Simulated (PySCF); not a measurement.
# AtC at other levels of theory

Aim: see what other levels and later steps give for AtC.

Method: method and basis as typed in the scripts; program: PySCF 2.14.0.

4 further runs of the same task are left out: 2 for a known fault of the program, 2 that didn't finish.

### 1 Where the work starts

AtC: 2 atoms, charge 0, spin multiplicity 2.

Bond lengths: At1–C2 1.921 Å.

### 2 Base script

The input, input.py:

```python
from pyscf import gto, scf, mp

mol = gto.M(
    atom='At 0 0 0; C 0 0 1.921',
    basis='sbkjc',
    ecp={'At': 'sbkjc', 'C': 'sbkjc'},
    charge=0,
    spin=1,
    verbose=4,
)
mf = scf.UHF(mol)
mf.kernel()
mp.MP2(mf).kernel()
mf.dip_moment()
print('orbital energies (hartree):', [e[max(0, n-3):n+3].round(4) for e, n in zip(mf.mo_energy, mol.nelec)])
```

Started as:

```console
> OMP_NUM_THREADS=1 python input.py
```

Output:

```text
PySCF version 2.14.0

[INPUT] verbose = 4
[INPUT] num. atoms = 2
[INPUT] num. electrons = 11
[INPUT] charge = 0
[INPUT] spin (= nelec alpha-beta = 2S) = 1
[INPUT] symmetry False subgroup None
[INPUT] Mole.unit = angstrom
[INPUT] Symbol           X                Y                Z      unit          X                Y                Z       unit  Magmom
[INPUT]  1 At     0.000000000000   0.000000000000   0.000000000000 AA    0.000000000000   0.000000000000   0.000000000000 Bohr   0.0
[INPUT]  2 C      0.000000000000   0.000000000000   1.921000000000 AA    0.000000000000   0.000000000000   3.630163885289 Bohr   0.0

nuclear repulsion = 7.71315039342009
number of shells = 8
number of NR pGTOs = 36
number of NR cGTOs = 16
basis = sbkjc
ecp = {'At': 'sbkjc', 'C': 'sbkjc'}

******** <class 'pyscf.scf.uhf.UHF'> ********
method = UHF
initial guess = minao
damping factor = 0
level_shift factor = 0
DIIS = <class 'pyscf.scf.diis.CDIIS'>
diis_start_cycle = 1
diis_space = 8
diis_damp = 0
SCF conv_tol = 1e-09
SCF conv_tol_grad = None
SCF max_cycles = 50
direct_scf = True
direct_scf_tol = 1e-13
number electrons alpha = 6  beta = 5
Set gradient conv threshold to 3.16228e-05
init E= -15.6583494177025

[... the frontier-level lines of each cycle are left out ...]

cycle= 1 E= -16.0659298417877  delta_E= -0.408  |g|= 0.338  |ddm|= 1.87
cycle= 2 E= -16.1309285662829  delta_E= -0.065  |g|= 0.266  |ddm|= 0.94
cycle= 3 E= -16.1848515194693  delta_E= -0.0539  |g|= 0.0393  |ddm|= 0.347
cycle= 4 E= -16.1882764346618  delta_E= -0.00342  |g|= 0.0128  |ddm|= 0.149
cycle= 5 E= -16.1887346377896  delta_E= -0.000458  |g|= 0.0039  |ddm|= 0.0607
cycle= 6 E= -16.1887830614179  delta_E= -4.84e-05  |g|= 0.00162  |ddm|= 0.0181
cycle= 7 E= -16.1887960514955  delta_E= -1.3e-05  |g|= 0.000679  |ddm|= 0.0112
cycle= 8 E= -16.1887988541482  delta_E= -2.8e-06  |g|= 0.000178  |ddm|= 0.00752
cycle= 9 E= -16.1887989882478  delta_E= -1.34e-07  |g|= 4.39e-05  |ddm|= 0.0016
cycle= 10 E= -16.1887989944718  delta_E= -6.22e-09  |g|= 9.36e-06  |ddm|= 0.00029
cycle= 11 E= -16.1887989946906  delta_E= -2.19e-10  |g|= 2.48e-06  |ddm|= 4.28e-05
Extra cycle  E= -16.188798994706  delta_E= -1.54e-11  |g|= 1.33e-06  |ddm|= 7.17e-06
converged SCF energy = -16.188798994706  <S^2> = 0.76112215  2S+1 = 2.0110914

******** <class 'pyscf.mp.ump2.UMP2'> ********
nocc = (np.int64(6), np.int64(5)), nmo = (16, 16)
E(UMP2) = -16.2597275326583  E_corr = -0.0709285379523523
E(SCS-UMP2) = -16.2595767123351  E_corr = -0.0707777176291043
E_corr(same-spin) = -0.016542147592752
E_corr(oppo-spin) = -0.0543863903596003
Dipole moment(X, Y, Z, Debye):  0.00000,  0.00000, -2.24043
orbital energies (hartree): [array([-0.4246, -0.417 , -0.3332,  0.023 ,  0.0865,  0.221 ]), array([-0.4169, -0.4039, -0.385 ,  0.0546,  0.0978,  0.098 ])]
```

Wall time 0.94 s (1 thread of Arm Neoverse V1, shared host); peak memory 0.11 GiB.

It gives: E(SCF) = -16.188799 Eh, 11 cycles, E(MP2) − E(SCF) = -0.07093 Eh, ⟨S²⟩ = 0.761, μ = 2.24 D (of the SCF density).

The bond length is a typed value, not an optimised one.

[end of part 1 of 3]
